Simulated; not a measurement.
# SbW3: a trial structure relaxed, part 2 of 2

Aim: relax SbW3 from this start, TiAl3 (D0_22) type (I4/mmm, No. 139), and see where it ends.

DFT PBE, scalar-relativistic, plane waves, PAW.

### Step 4. The relaxation

Input file input.yaml:

```yaml
crystal:
  lattice:
    - [-1.9716936715, 1.9716936715, 4.4065277409]
    - [1.9716936715, -1.9716936715, 4.4065277409]
    - [1.9716936715, 1.9716936715, -4.4065277409]
  atoms:
    - { symbol: Sb, position: [0.0, 0.0, 0.0] }
    - { symbol: W, position: [0.5, 0.5, 0.0] }
    - { symbol: W, position: [0.25, 0.75, 0.5] }
    - { symbol: W, position: [0.75, 0.25, 0.5] }
basis:
  ecutwfc: 420
kpoints:
  mp_grid: { grid: [16, 16, 16] }
hamiltonian:
  xc: pbe
scf:
  occupations: { method: gaussian, width: 0.1 }
output:
  forces: true
  stress: true
  eigenvalues: true
relax:
  adjacent_minimum: "off"
  f_tol: 0.01
  max_steps: 80
  cell: { stress_tol: 0.05 }
```

The run is started by

```console
dft run input.yaml --threads 1 --pin off --max-ram 2560MiB --backend cpu --events-out ev --progress --plain --runs-dir out
```

The log of the run:

```text
Warning: RAYON_NUM_THREADS=1 ignored (pool sized by the plan → 1); use --threads N
Engine: dft, x86_64-unknown-linux-gnu
Pseudopotentials: kind: paw
Pseudopotential: Sb, paw, valence charge 15, recommended cutoff 420 eV (normal), Sb.paw
Pseudopotential: W, paw, valence charge 14, recommended cutoff 420 eV (normal), W.paw
Functional definition: PBE
  parameter kappa = 0.804
  parameter beta = 0.06672455060314922
  exchange = pbe_x(kappa = kappa, mu = beta*pi^2/3)
  correlation = pbe_c(beta = beta)
Crystal: 4 atoms, lattice volume = 68.523 Å³
Basis set: ecut = 420 eV, 1371 PW (Γ), exchange–correlation on 72×72×72 points (8 copies of the dense FFT grid, shifted against one another)
Bands: 35, of which v1, the nominal top of the filled ones, is band 29 counted from 1 (28 counted from 0)
Symmetry: 16 space group operations
Space group: I4/mmm (ITA 139), of the structure as read, at distance tolerance 4.1e-5 Å
k-points: 349 of 4096
Non-local potential: Sb, projectors of the file, l = 0: 2, l = 1: 2, l = 2: 2, l = 3: 2
Non-local potential: W, projectors of the file, l = 0: 3, l = 1: 2, l = 2: 2, l = 3: 1
PAW form: soft (Blöchl's): semilocal exchange-correlation on the pseudo side does not see the compensation charge
PAW one-centre angular grid: Sb, 590 points (default); XC on 64 Gauss nodes
PAW one-centre angular grid: W, 590 points (default); XC on 64 Gauss nodes
Initial density: superposition of atomic densities (neutral atoms: chi_scale 0, normalization atom), corrected by the library's trained network
Initial wavefunctions: pseudopotential atomic-orbital guess
Functional: x = pbe(κ = 0.804, μ = 0.2195149727645171), c = pbe(β = 0.06672455060314922)
SCF iter   1: F=—  HF=-37636.376799 eV  |F-HF|=—  |Δ(HF+E_count)|=         —  Δρ=7.71e-3  dr2=6.89e-2  ethr=1.77e-3  ⟨swp⟩=5.7  Hψ=51403  notcnv=0
preconditioner: auto → Kerker (q_TF=auto, 2.646 Å⁻¹)  [metal: Δε(μ)=0.001 eV  Ē_g=5.790 eV  σ=0.100 eV  W_gap=0.00  n_scr=14 (ndim 8)  ℏωp=21.5 eV  f_vac=0.000  D(μ)=3.27/eV (n_scr^D=32)]
SCF iter   2: F=—  HF=-37636.370892 eV  |F-HF|=—  |Δ(HF+E_count)|=   5.91e-3  Δρ=4.01e-3  dr2=1.79e-2  ethr=1.21e-4  ⟨swp⟩=1.0  Hψ=15007  notcnv=0  defer=1
SCF iter   3: F=—  HF=-37636.369162 eV  |F-HF|=—  |Δ(HF+E_count)|=   1.73e-3  Δρ=5.61e-4  dr2=2.01e-4  ethr=3.14e-5  ⟨swp⟩=2.0  Hψ=13014  notcnv=0  defer=1
SCF iter   4: F=—  HF=-37636.369164 eV  |F-HF|=—  |Δ(HF+E_count)|=   2.25e-6  Δρ=8.56e-5  dr2=4.01e-6  ethr=3.52e-7  ⟨swp⟩=2.0  Hψ=15735  notcnv=0  defer=1
SCF iter   5: F=—  HF=-37636.369165 eV  |F-HF|=—  |Δ(HF+E_count)|=   7.94e-7  Δρ=2.57e-5  dr2=4.09e-7  ethr=7.04e-9  ⟨swp⟩=2.1  Hψ=17744  notcnv=0  defer=1
SCF iter   6: F=-37636.369165 eV  HF=-37636.369165 eV  |F-HF|=9.89e-9  |Δ(HF+E_count)|=   6.42e-8  Δρ=6.49e-6  dr2=2.88e-8  ethr=1.75e-10  ⟨swp⟩=8.8  Hψ=47984  notcnv=0
SCF 1 converged in 6 iterations: F = -37636.369165 eV  dr2 = 2.88e-8
relax step   1: F+E_penalty+E_count = -37636.36916520 eV  Δ(F+E_penalty+E_count) = +0.000e0 eV  max|allowed force component| = 1.388e-17 eV/Å  Δτ_max = 0.0000 Å  P = -0.118 GPa  Ω = 68.523 Å³  (6 SCF iters, dr2 threshold 1.00e-7 eV, accepted)
Crystal: 4 atoms, lattice volume = 68.213 Å³
Basis set: ecut = 420 eV, 1355 PW (Γ), exchange–correlation on 72×72×72 points (8 copies of the dense FFT grid, shifted against one another)
Initial density: handed on by an earlier stage of this run
Initial wavefunctions: those handed on with the density
iter 1 solved again at ethr=2.45e-6 eV; its pass at ethr=3.10e-3 eV (dr2=1.40e-3 eV) is discarded
SCF iter   1: F=—  HF=-37636.371448 eV  |F-HF|=—  |Δ(HF+E_count)|=         —  Δρ=1.58e-3  dr2=1.45e-3  ethr=2.45e-6  ⟨swp⟩=2.1  Hψ=66866  notcnv=0
preconditioner: auto → Kerker (q_TF=auto, 2.648 Å⁻¹)  [metal: Δε(μ)=0.006 eV  Ē_g=5.801 eV  σ=0.100 eV  W_gap=0.03  n_scr=14 (ndim 8)  ℏωp=21.6 eV  f_vac=0.000  D(μ)=3.36/eV (n_scr^D=32)]
SCF iter   2: F=—  HF=-37636.371272 eV  |F-HF|=—  |Δ(HF+E_count)|=   1.75e-4  Δρ=9.17e-4  dr2=4.75e-4  ethr=2.45e-6  ⟨swp⟩=1.0  Hψ=12215  notcnv=0
SCF iter   3: F=—  HF=-37636.371184 eV  |F-HF|=—  |Δ(HF+E_count)|=   8.79e-5  Δρ=1.11e-4  dr2=7.87e-6  ethr=8.33e-7  ⟨swp⟩=2.1  Hψ=14799  notcnv=0
SCF iter   4: F=—  HF=-37636.371183 eV  |F-HF|=—  |Δ(HF+E_count)|=   1.14e-6  Δρ=1.61e-5  dr2=1.45e-7  ethr=1.38e-8  ⟨swp⟩=2.0  Hψ=16023  notcnv=0
iter 5 did not close the SCF: its close was put off for the readings that it lacked (scf_convergence_deferred on its scf_iter line)
SCF iter   5: F=-37636.371183 eV  HF=-37636.371183 eV  |F-HF|=7.09e-9  |Δ(HF+E_count)|=   2.47e-8  Δρ=4.43e-6  dr2=1.28e-8  ethr=2.54e-10  ⟨swp⟩=2.3  Hψ=18958  notcnv=0
SCF iter   6: F=-37636.371183 eV  HF=-37636.371183 eV  |F-HF|=4.73e-10  |Δ(HF+E_count)|=   3.73e-9  Δρ=1.13e-6  dr2=9.05e-10  ethr=2.24e-11  ⟨swp⟩=1.8  Hψ=33040  notcnv=0
SCF 2 converged in 6 iterations: F = -37636.371183 eV  dr2 = 9.05e-10
relax step   2: F+E_penalty+E_count = -37636.37118327 eV  Δ(F+E_penalty+E_count) = -2.018e-3 eV  max|allowed force component| = 1.301e-18 eV/Å  Δτ_max = 0.0000 Å  P = +0.895 GPa  Ω = 68.213 Å³  energy of the carried Pulay correction = +1.337e-4 eV  (6 SCF iters, dr2 threshold 4.00e-7 eV, accepted)
Crystal: 4 atoms, lattice volume = 68.452 Å³
iter 1 solved again at ethr=1.50e-6 eV; its pass at ethr=3.10e-3 eV (dr2=8.53e-4 eV) is discarded
SCF iter   1: F=—  HF=-37636.372538 eV  |F-HF|=—  |Δ(HF+E_count)|=         —  Δρ=1.09e-3  dr2=8.54e-4  ethr=1.50e-6  ⟨swp⟩=2.0  Hψ=61512  notcnv=0
preconditioner: auto → Kerker (q_TF=auto, 2.646 Å⁻¹)  [metal: Δε(μ)=0.001 eV  Ē_g=5.779 eV  σ=0.100 eV  W_gap=0.01  n_scr=14 (ndim 8)  ℏωp=21.5 eV  f_vac=0.000  D(μ)=3.43/eV (n_scr^D=32)]
SCF iter   2: F=—  HF=-37636.372448 eV  |F-HF|=—  |Δ(HF+E_count)|=   8.97e-5  Δρ=6.00e-4  dr2=2.38e-4  ethr=1.50e-6  ⟨swp⟩=1.0  Hψ=12219  notcnv=0
SCF iter   3: F=—  HF=-37636.372413 eV  |F-HF|=—  |Δ(HF+E_count)|=   3.51e-5  Δρ=7.77e-5  dr2=3.15e-6  ethr=4.18e-7  ⟨swp⟩=1.9  Hψ=13119  notcnv=0
iter 4 did not close the SCF: its close was put off for the readings that it lacked (scf_convergence_deferred on its scf_iter line)
SCF iter   4: F=-37636.372412 eV  HF=-37636.372412 eV  |F-HF|=4.14e-8  |Δ(HF+E_count)|=   3.91e-7  Δρ=1.13e-5  dr2=9.04e-8  ethr=5.52e-9  ⟨swp⟩=2.0  Hψ=16107  notcnv=0
iter 5 did not close the SCF: its close was put off for the readings that it lacked (scf_convergence_deferred on its scf_iter line)
SCF iter   5: F=-37636.372412 eV  HF=-37636.372412 eV  |F-HF|=2.42e-9  |Δ(HF+E_count)|=   1.19e-8  Δρ=2.48e-6  dr2=5.29e-9  ethr=1.59e-10  ⟨swp⟩=2.1  Hψ=15213  notcnv=0
SCF iter   6: F=-37636.372412 eV  HF=-37636.372412 eV  |F-HF|=8.73e-11  |Δ(HF+E_count)|=   1.42e-9  Δρ=5.32e-7  dr2=1.92e-10  ethr=9.28e-12  ⟨swp⟩=1.1  Hψ=29822  notcnv=0
SCF 3 converged in 6 iterations: F = -37636.372412 eV  dr2 = 1.92e-10
relax step   3: F+E_penalty+E_count = -37636.37241241 eV  Δ(F+E_penalty+E_count) = -1.229e-3 eV  max|allowed force component| = 1.388e-17 eV/Å  Δτ_max = 0.0000 Å  P = +0.053 GPa  Ω = 68.452 Å³  energy of the carried Pulay correction = +3.593e-5 eV  (6 SCF iters, dr2 threshold 4.00e-7 eV, accepted)
Crystal: 4 atoms, lattice volume = 68.467 Å³
iter 1 solved again at ethr=1.85e-7 eV; its pass at ethr=3.10e-3 eV (dr2=1.05e-4 eV) is discarded
SCF iter   1: F=—  HF=-37636.372491 eV  |F-HF|=—  |Δ(HF+E_count)|=         —  Δρ=4.09e-4  dr2=1.20e-4  ethr=1.85e-7  ⟨swp⟩=3.0  Hψ=58388  notcnv=0
preconditioner: auto → Kerker (q_TF=auto, 2.646 Å⁻¹)  [metal: Δε(μ)=0.007 eV  Ē_g=5.776 eV  σ=0.100 eV  W_gap=0.04  n_scr=14 (ndim 8)  ℏωp=21.5 eV  f_vac=0.000  D(μ)=3.44/eV (n_scr^D=32)]
SCF iter   2: F=—  HF=-37636.372479 eV  |F-HF|=—  |Δ(HF+E_count)|=   1.14e-5  Δρ=2.22e-4  dr2=3.23e-5  ethr=1.85e-7  ⟨swp⟩=1.0  Hψ=12221  notcnv=0
SCF iter   3: F=—  HF=-37636.372475 eV  |F-HF|=—  |Δ(HF+E_count)|=   4.01e-6  Δρ=3.05e-5  dr2=5.09e-7  ethr=5.66e-8  ⟨swp⟩=1.6  Hψ=12508  notcnv=0
SCF iter   4: F=—  HF=-37636.372474 eV  |F-HF|=—  |Δ(HF+E_count)|=   1.58e-6  Δρ=4.96e-6  dr2=1.52e-8  ethr=8.93e-10  ⟨swp⟩=2.0  Hψ=15569  notcnv=0
iter 5 did not close the SCF: its close was put off for the readings that it lacked (scf_convergence_deferred on its scf_iter line)
SCF iter   5: F=-37636.372474 eV  HF=-37636.372474 eV  |F-HF|=4.73e-10  |Δ(HF+E_count)|=   3.05e-9  Δρ=9.46e-7  dr2=7.40e-10  ethr=2.67e-11  ⟨swp⟩=2.1  Hψ=16167  notcnv=0
SCF iter   6: F=-37636.372474 eV  HF=-37636.372474 eV  |F-HF|=4.37e-11  |Δ(HF+E_count)|=  1.82e-10  Δρ=3.12e-7  dr2=5.99e-11  ethr=1.30e-12  ⟨swp⟩=1.4  Hψ=32538  notcnv=0
SCF 4 converged in 6 iterations: F = -37636.372474 eV  dr2 = 5.99e-11
relax step   4: F+E_penalty+E_count = -37636.37247353 eV  Δ(F+E_penalty+E_count) = -6.112e-5 eV  max|allowed force component| = 1.388e-17 eV/Å  Δτ_max = 0.0000 Å  P = -0.002 GPa  Ω = 68.467 Å³  energy of the carried Pulay correction = +3.022e-5 eV  (6 SCF iters, dr2 threshold 2.24e-8 eV, accepted)
Initial wavefunctions: pseudopotential atomic-orbital guess (no wavefunctions were taken with the density)
iter 1 solved again at ethr=4.89e-9 eV; its pass at ethr=3.10e-3 eV (dr2=2.79e-6 eV) is discarded
SCF iter   1: F=—  HF=-37636.372452 eV  |F-HF|=—  |Δ(HF+E_count)|=         —  Δρ=5.11e-5  dr2=1.21e-7  ethr=4.89e-9  ⟨swp⟩=4.0  Hψ=91446  notcnv=0
preconditioner: auto → Kerker (q_TF=auto, 2.646 Å⁻¹)  [metal: Δε(μ)=0.007 eV  Ē_g=5.776 eV  σ=0.100 eV  W_gap=0.04  n_scr=14 (ndim 8)  ℏωp=21.5 eV  f_vac=0.000  D(μ)=3.43/eV (n_scr^D=32)]
SCF iter   2: F=—  HF=-37636.372454 eV  |F-HF|=—  |Δ(HF+E_count)|=   2.53e-6  Δρ=2.65e-5  dr2=3.30e-8  ethr=2.13e-10  ⟨swp⟩=1.1  Hψ=12309  notcnv=0
SCF iter   3: F=—  HF=-37636.372455 eV  |F-HF|=—  |Δ(HF+E_count)|=   5.15e-7  Δρ=9.40e-7  dr2=1.86e-10  ethr=5.80e-11  ⟨swp⟩=2.3  Hψ=18649  notcnv=0
iter 4 did not close the SCF: its close was put off for the readings that it lacked (scf_convergence_deferred on its scf_iter line)
SCF iter   4: F=-37636.372455 eV  HF=-37636.372455 eV  |F-HF|=0.00e0  |Δ(HF+E_count)|=  7.28e-11  Δρ=9.46e-8  dr2=3.39e-12  ethr=1.00e-12  ⟨swp⟩=2.2  Hψ=17915  notcnv=0
iter 5 did not close the SCF: its close was put off for the readings that it lacked (scf_convergence_deferred on its scf_iter line)
SCF iter   5: F=-37636.372455 eV  HF=-37636.372455 eV  |F-HF|=7.28e-12  |Δ(HF+E_count)|=  7.28e-12  Δρ=1.29e-8  dr2=1.07e-13  ethr=1.00e-12  ⟨swp⟩=1.0  Hψ=12215  notcnv=0
iter 6 did not close the SCF: its close was put off for the readings that it lacked (scf_convergence_deferred on its scf_iter line)
SCF iter   6: F=-37636.372455 eV  HF=-37636.372455 eV  |F-HF|=7.28e-12  |Δ(HF+E_count)|=  1.46e-11  Δρ=3.35e-9  dr2=7.46e-15  ethr=1.00e-12  ⟨swp⟩=1.0  Hψ=12215  notcnv=0
iter 7 did not close the SCF: its close was put off for the readings that it lacked (scf_convergence_deferred on its scf_iter line)
SCF iter   7: F=-37636.372455 eV  HF=-37636.372455 eV  |F-HF|=1.46e-11  |Δ(HF+E_count)|=    0.00e0  Δρ=8.63e-10  dr2=5.47e-16  ethr=1.00e-12  ⟨swp⟩=1.0  Hψ=12215  notcnv=0
SCF iter   8: F=-37636.372455 eV  HF=-37636.372455 eV  |F-HF|=0.00e0  |Δ(HF+E_count)|=  1.46e-11  Δρ=2.43e-10  dr2=3.18e-17  ethr=1.00e-12  ⟨swp⟩=1.4  Hψ=26549  notcnv=0
SCF 5 converged in 8 iterations: F = -37636.372455 eV  dr2 = 3.18e-17
relax step   5: F+E_penalty+E_count = -37636.37245466 eV  Δ(F+E_penalty+E_count) = +1.886e-5 eV  max|allowed force component| = 1.388e-17 eV/Å  Δτ_max = 0.0000 Å  P = -0.004 GPa  Ω = 68.467 Å³  stress off target by 2.77e-2 GPa  SCF on the basis re-selected at this cell (its energy is not comparable with the rows above)  (8 SCF iters)
basis re-selected at this cell: Δ(F+E_penalty+E_count) = +1.886e-5 eV, ΔP = -0.001 GPa vs the last step (what re-selecting the basis moved, of the pressure what is left beyond the Pulay correction that the steps carried, after the strain that the cell walked since its last selection, with what the two solves' SCF thresholds leave and, on support functions, any second-order correction that the steps lacked; it is no measure of the basis error at this ecutwfc). This SCF's stress stands 2.77e-2 GPa from its target on what of the cell is left free (relax.cell.stress_tol is 5.00e-2 GPa) and its largest allowed force component is 1.39e-17 eV/Å (relax.f_tol is 1.00e-2 eV/Å): within both
SCF converged after 8 iterations
Free energy (F): -37636.372455 eV
Harris-Foulkes:  -37636.372455 eV  (|F-HF|=0.00e0)
Internal energy: -37636.355286 eV  (E = F + TS)
E sigma→0 (E₀):  -37636.363870 eV
Entropy (-TS):   -0.017169 eV (-4.292 meV/atom)
Fermi energy:    20.840040 eV
--- Per-component energies (eV) ---
  E_band       = -336.547498
  E_kinetic    = 1561.559463
  E_local      = -3033.344014  (includes V_loc(G=0)·N_el)
  E_nonlocal   = 371.007224
  E_hartree    = 1227.974598
  E_xc         = -939.358285
  E_vxc        = -813.198575  (∫ρ·V_xc dr)
  E_paw        = -30268.384492  (= ΣΔE_a)
  E_vpaw       = -878.520615  (= ΣTr[D̂ρ^β])
  E_aug_tail   = -0.000177  (compensation charges beyond the density's cutoff)
  E_ewald      = -6555.809604
  E_smearing   = -0.017169  (= −TS)
  E_closure    = 0.000000  (closes the sum)
  Σ components = -37636.372455   (vs F -37636.372455, Δ=0.00e0)
--- Forces (eV/Å), atoms counted from 1 ---
  atom   1  Sb    -0.00000000     0.00000000     0.00000000
  atom   2  W      0.00000000    -0.00000000    -0.00000000
  atom   3  W      0.00000000     0.00000000     0.00000000
  atom   4  W     -0.00000000    -0.00000000    -0.00000000
  max |Σ_I F_I| component: 2.60e-18 eV/Å
--- Stress (GPa, compression-positive) ---
        0.008328       0.000000       0.000000
        0.000000       0.008328       0.000000
        0.000000       0.000000      -0.027716
  P = ⅓ Tr σ = -0.0037 GPa (-0.037 kbar)
--- Band table (eV; the first three rows and the last of 349) ---
  k-point 0: bands = ["-53.2975", "-53.2060", "-53.0700", "-17.8410", "-17.8104", "-17.8104", "-17.4919", "-17.4196", "-17.4196", "-17.1477", "-17.1477", "-17.1312", "-8.9408", "-8.9201", "-8.9192", "-8.9192", "-8.8918", "7.8540", "14.8946", "15.1189", "16.3979", "16.3979", "16.8594", "18.0992", "18.9171", "19.2420", "19.2420", "20.1541", "20.8383", "20.9583", "22.4944", "22.4944", "23.3925", "23.8548", "23.8548"]
  k-point 1: bands = ["-53.2957", "-53.2076", "-53.0701", "-17.8513", "-17.7985", "-17.7853", "-17.5177", "-17.4239", "-17.3966", "-17.1736", "-17.1459", "-17.1333", "-8.9399", "-8.9195", "-8.9190", "-8.9184", "-8.8910", "7.9389", "14.9761", "15.1744", "16.0344", "16.3876", "17.0034", "18.1717", "18.7539", "19.0557", "19.2925", "20.3737", "20.8105", "21.0614", "22.4612", "22.6334", "22.9111", "23.7210", "24.2931"]
  k-point 2: bands = ["-53.2906", "-53.2123", "-53.0705", "-17.8716", "-17.7731", "-17.7135", "-17.5634", "-17.4393", "-17.3584", "-17.2432", "-17.1412", "-17.1399", "-8.9380", "-8.9205", "-8.9187", "-8.9141", "-8.8887", "8.1836", "14.9912", "15.3268", "15.5685", "16.3614", "17.2405", "18.3879", "18.4956", "18.6043", "19.2580", "20.6475", "20.9202", "21.2584", "22.2599", "22.5192", "23.0272", "23.3586", "24.4873"]
  k-point 348: bands = ["-53.2924", "-53.2060", "-53.0752", "-17.8623", "-17.8623", "-17.6553", "-17.4836", "-17.3381", "-17.3243", "-17.3243", "-17.1871", "-17.1871", "-8.9403", "-8.9238", "-8.9238", "-8.9198", "-8.8988", "8.9237", "12.6091", "15.3736", "16.3800", "16.8843", "16.8843", "17.2306", "18.5736", "18.5736", "18.5970", "20.0015", "21.3466", "22.1787", "22.1787", "23.8160", "23.8160", "24.2166", "24.5871"]
--- Relaxed structure (4 steps of the walk, 4 accepted, 1 SCFs on fresh bases) ---
  F+E_penalty+E_count = -37636.37245466 eV   max|allowed force component| = 1.388e-17 eV/Å   (the final SCF, on the basis selected at the relaxed cell)
  cell:  # Å, volume = 68.4674 Å³
    - [-1.9865296630370017, 1.9865296630370017, 4.337439521287251]
    - [1.9865296630370017, -1.9865296630370017, 4.337439521287251]
    - [1.9865296630370017, 1.9865296630370017, -4.337439521287251]
  atoms:
    - { symbol: Sb, position: [1.0000956191994891e-34, 3.329986914898918e-34, 4.3492894013271425e-34] }
    - { symbol: W, position: [0.5, 0.5, -4.042463746354414e-34] }
    - { symbol: W, position: [0.24999999999999997, 0.75, 0.49999999999999994] }
    - { symbol: W, position: [0.75, 0.24999999999999997, 0.49999999999999994] }
```

Wall time 2.7 min (1 thread of Intel Xeon Platinum 8488C (Sapphire Rapids), shared host); peak memory 0.88 GiB.

The steps of the relaxation:

```
step  E - E(step 1) (eV/cell)  largest force component (eV/Å)  pressure (GPa)  volume (Å³)
   1                   0.0000                          0.0000           -0.12        68.52
   2                  -0.0020                          0.0000            0.89        68.21
   3                  -0.0032                          0.0000            0.05        68.45
   4                  -0.0033                          0.0000            0.00        68.47
   5                  -0.0033                          0.0000            0.00        68.47
```

Step 1 is the start. Step 5 repeats the geometry before it on a plane-wave basis chosen anew for that cell, so its energy need not be comparable with the rows above.

Lengths and angles in the start's conventional setting:

|  | before | after | change |
| --- | --- | --- | --- |
| a (Å) | 3.943 | 3.973 | +0.8 % |
| b (Å) | 3.943 | 3.973 | +0.8 % |
| c (Å) | 8.813 | 8.675 | -1.6 % |
| volume (Å³/atom) | 17.13 | 17.12 | -0.1 % |
| shortest distance (Å) | 2.788 | 2.809 | +0.8 % |
| space group (0.01 Å) | I4/mmm | I4/mmm | same |

The run keeps the 16 symmetry operations of the start, so it could not have lowered the symmetry.

### Step 5. Results

This closing draws on all 2 parts. Changes of volume or cell count from the first structure of part 1.

Formation energies count from the elements, computed with the same settings in runs not shown here.

| quantity | value |
| --- | --- |
| cell (conventional) | a = 3.973 Å, b = 3.973 Å, c = 8.675 Å, α = 90.00°, β = 90.00°, γ = 90.00° |
| space group | I4/mmm (No. 139) |
| volume | 17.12 Å³/atom |
| gap on the mesh | none (metal) |
| formation energy from the elements | +0.650 eV/atom |

In words: The space group stayed I4/mmm, and from the first guess the volume went from 19.06 to 17.12 Å³/atom. The formation energy of +0.65 eV/atom is positive, so the elements lie lower than this structure; another structure of the compound can lie lower. Spin-orbit coupling is left out for Sb, W.
